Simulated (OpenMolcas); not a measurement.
# ZrCl4 (SMILES [Cl][Zr]([Cl])([Cl])[Cl]), step by step

Wanted: a single-point energy (HF/ANO-R0), then a single-point energy (CASSCF(4,7)/ANO-R1), then a single-point energy (CASPT2(4,7)/ANO-R1) of ZrCl4. 

Program for the calculation: OpenMolcas 26.06.

### 1 The system as given

The species is ZrCl4 (5 atoms), meant as a singlet with charge 0. As SMILES, `[Cl][Zr]([Cl])([Cl])[Cl]`. The shape comes from GFN2-xTB, which is rough for such elements, and wasn't checked as a minimum.

Bond lengths: Cl1–Zr2 2.251 Å, Zr2–Cl3 2.252 Å, Zr2–Cl4 2.251 Å, Zr2–Cl5 2.252 Å. Angles: Cl1–Zr2–Cl3 109.5°, Cl1–Zr2–Cl4 109.4°, Cl1–Zr2–Cl5 109.5°, Cl3–Zr2–Cl4 109.5°, Cl3–Zr2–Cl5 109.5°, Cl4–Zr2–Cl5 109.5°.

### 2 The energy at HF/ANO-R0 (sfX2C) (run 1)

Input file coord.xyz:

```xyz
5

Cl    -0.107850    -0.224250     2.237220
Zr     0.000550     0.000050    -0.000320
Cl     1.502840    -1.458180    -0.829890
Cl    -2.023690    -0.418070    -0.892630
Cl     0.628140     2.100460    -0.514380
```

Input file step1.input:

```
&GATEWAY
  Coord = coord.xyz
  Basis = ANO-R0
  Group = NoSym

&SEWARD

&SCF
  PrOrbitals = 0
```

The run is started by

```bash
export MOLCAS_MEM=1860
pymolcas step1.input > step1.log
```

Output:

```text
--- Start Module: gateway ---
[...]
--- Stop Module: gateway /rc=_RC_ALL_IS_WELL_ ---
--- Start Module: seward ---
[...]
      Basis functions           60
--- Stop Module: seward /rc=_RC_ALL_IS_WELL_ ---
[...]
--- Start Module: scf ---
[...]
       Convergence after   9 Iterations
[...]
::    Total SCF energy                              -5440.0417676687
[...]
      Total spin, S                                     0.0000000000
[...]
      Total electronic charge=  108.000000
      Total            charge=   -0.000000
[...]
      Dipole Moment (debye):
      Origin of the operator (angstrom)=    0.0001    0.0000   -0.0001
                   X=  2.0855E-03               Y=  9.4156E-04               Z= -1.2177E-03           Total=  2.5920E-03
      Quadrupole Moment (debye*angstrom):
[...]
--- Stop Module: scf /rc=_RC_ALL_IS_WELL_ ---
[...]
```

Wall time 7.8 s (1 thread of Arm Neoverse V1, shared host); peak memory 0.42 GiB.

### 3 A single-point energy at CASSCF(4,7)/ANO-R1 (sfX2C, RICD fitting) (run 2)

coord.xyz is that of step 2.

Input file step2.inp:

```
* Cl4Zr CASSCF
>>> EXPORT MOLCAS_PRINT=2

&GATEWAY
  COORD
  coord.xyz
  BASIS
  ANO-R0
  GROUP
  NoSym

&SEWARD

&RASSCF
  FILEORB
  $CurrDir/step1.ScfOrb
  ALTER
  2
  1 46 53
  1 47 54
  SPIN
  1
  NACTEL
  4 0 0
  INACTIVE
  52
  RAS2
  7
  ORBLISTING
  Nothing
>>> COPY $Project.RunFile RUNFIL1
>>> COPY $Project.RasOrb INPORB

&GATEWAY
  COORD
  coord.xyz
  BASIS
  ANO-R1
  GROUP
  NoSym
  RICD

&SEWARD
>>> COPY $Project.RunFile RUNFIL2

&EXPBAS

&RASSCF
  FILEORB
  $Project.ExpOrb
  SPIN
  1
  NACTEL
  4 0 0
  INACTIVE
  52
  RAS2
  7
  ORBLISTING
  Nothing
  ORBAPPEAR
  Compact
```

The run is started by

```bash
export MOLCAS_MEM=1860
pymolcas step2.inp > step2.log
```

Output:

```text
--- Start Module: gateway ---
[...]
--- Stop Module: gateway /rc=_RC_ALL_IS_WELL_ ---
[...]
      Basis functions           60
[...]
      Number of active orbitals                  7
[...]
      Spin quantum number                      0.0
[...]
      Active orbitals                            7
[...]
      Number of CSFs                           196
[...]
      Number of root(s) required                 1
[...]
      Convergence after128 iterations
[...]
      printout of CI-coefficients larger than  0.05 for root  1
      energy=   -5440.058273
      conf/sym  1111111     Coeff  Weight
             1  2200000  -0.99091 0.98189
             4  2020000   0.05169 0.00267
            20  udu0d00  -0.05328 0.00284
            28  uud0d00  -0.07914 0.00626
            61  0200200   0.07072 0.00500
      Natural orbitals and occupation numbers for root  1
      sym 1:   1.979012   1.983829   0.016046   0.000186   0.020756   0.000093   0.000079
      ************************************************************************************************************************
      *                                                    Final results                                                     *
[...]
::    RASSCF root number  1 Total energy:  -5440.05827292
[...]
      Basis functions          112
[...]
--- Start Module: expbas ---
[...]
--- Stop Module: expbas /rc=_RC_ALL_IS_WELL_ ---
--- Start Module: rasscf ---
[...]
      Convergence after 44 iterations
[...]
      Natural orbitals and occupation numbers for root  1
      sym 1:   1.968343   1.969735   0.018843   0.007966   0.008525   0.018157   0.008432
      ************************************************************************************************************************
      *                                                    Final results                                                     *
[...]
::    RASSCF root number  1 Total energy:  -5440.41006254
[...]
      Total electronic charge=  108.000000
      Total            charge=   -0.000000
[...]
      Dipole Moment (debye):
      Origin of the operator (angstrom)=    0.0001    0.0000   -0.0001
                   X=  5.7645E-02               Y=  8.7643E-04               Z= -6.9036E-02           Total=  8.9942E-02
      Quadrupole Moment (debye*angstrom):
[...]
--- Stop Module: rasscf /rc=_RC_ALL_IS_WELL_ ---
[...]
```

It took 65 s on 1 thread of Arm Neoverse V1, shared host; peak memory 0.42 GiB.

### 4 The energy at CASPT2(4,7)/ANO-R1 (sfX2C, RICD fitting, ipea shift 0.25 Eh, pt2 variant SS) (run 3)

coord.xyz is that of step 3.

Input file step3.input:

```
* Cl4Zr CASPT2

&GATEWAY
 Coord=coord.xyz
 Basis=ANO-R1
 Group=NoSym
 RICD

&SEWARD

&RASSCF
 FileOrb=$CurrDir/step2.RasOrb
 Spin=1
 Nactel=4 0 0
 Inactive=52
 Ras2=7
 OrbListing=Nothing
 OrbAppear=Compact

&CASPT2
 Imaginary=0.2
```

The run is started by

```bash
export MOLCAS_MEM=1860
pymolcas step3.input > step3.log
```

Output:

```text
--- Start Module: gateway ---
[...]
--- Stop Module: gateway /rc=_RC_ALL_IS_WELL_ ---
[...]
      Basis functions          112
[...]
--- Start Module: rasscf ---
[...]
      Number of active orbitals                  7
[...]
      Spin quantum number                      0.0
[...]
      Active orbitals                            7
[...]
      Number of CSFs                           196
[...]
      Number of root(s) required                 1
[...]
      Convergence after  4 iterations
[...]
      printout of CI-coefficients larger than  0.05 for root  1
      energy=   -5440.410063
      conf/sym  1111111     Coeff  Weight
             1  2200000  -0.98450 0.96924
             4  2020000   0.05017 0.00252
            29  uud00d0   0.07826 0.00612
            64  0200020   0.05581 0.00312
      Natural orbitals and occupation numbers for root  1
      sym 1:   1.968343   1.969735   0.018843   0.007967   0.008525   0.018157   0.008431
      ************************************************************************************************************************
      *                                                    Final results                                                     *
[...]
::    RASSCF root number  1 Total energy:  -5440.41006255
[...]
      Total electronic charge=  108.000000
      Total            charge=   -0.000000
[...]
      Dipole Moment (debye):
      Origin of the operator (angstrom)=    0.0001    0.0000   -0.0001
                   X=  5.7680E-02               Y=  8.2488E-04               Z= -6.9079E-02           Total=  8.9998E-02
      Quadrupole Moment (debye*angstrom):
[...]
--- Stop Module: rasscf /rc=_RC_ALL_IS_WELL_ ---
[...]
--- Start Module: caspt2 ---
[...]
      E2 (Variational):          -0.7024760564
      Total energy:           -5441.1125386034
[...]
      Reference weight:           0.77699
[...]
::    CASPT2 Root  1     Total energy:  -5441.11253860
[...]
--- Stop Module: caspt2 /rc=_RC_ALL_IS_WELL_ ---
[...]
```

Run time: 24 s. Hardware: 1 thread of Arm Neoverse V1, shared host; peak memory 0.25 GiB.

### 5 What came out

| quantity | value |
| --- | --- |
| run 1, HF/ANO-R0: total energy | -5440.04177 Eh |
| run 1, HF/ANO-R0: dipole moment | 0.00 D |
| run 1, HF/ANO-R0: HOMO energy | -11.58 eV |
| run 1, HF/ANO-R0: LUMO energy | 1.38 eV |
| run 1, HF/ANO-R0: HOMO–LUMO gap | 12.96 eV |
| run 2, CASSCF(4,7)/ANO-R1 | no result (a known fault or a wrong state: its values are left out) |
| run 3, CASPT2(4,7)/ANO-R1 | no result (a known fault or a wrong state: its values are left out) |

In words: Mulliken charges (run 1, HF/ANO-R0) run from -0.32 on Cl3 to +1.29 on Zr2; they depend strongly on the basis. 2 of the 3 runs ended normally but are set aside, since settings or state are in doubt.
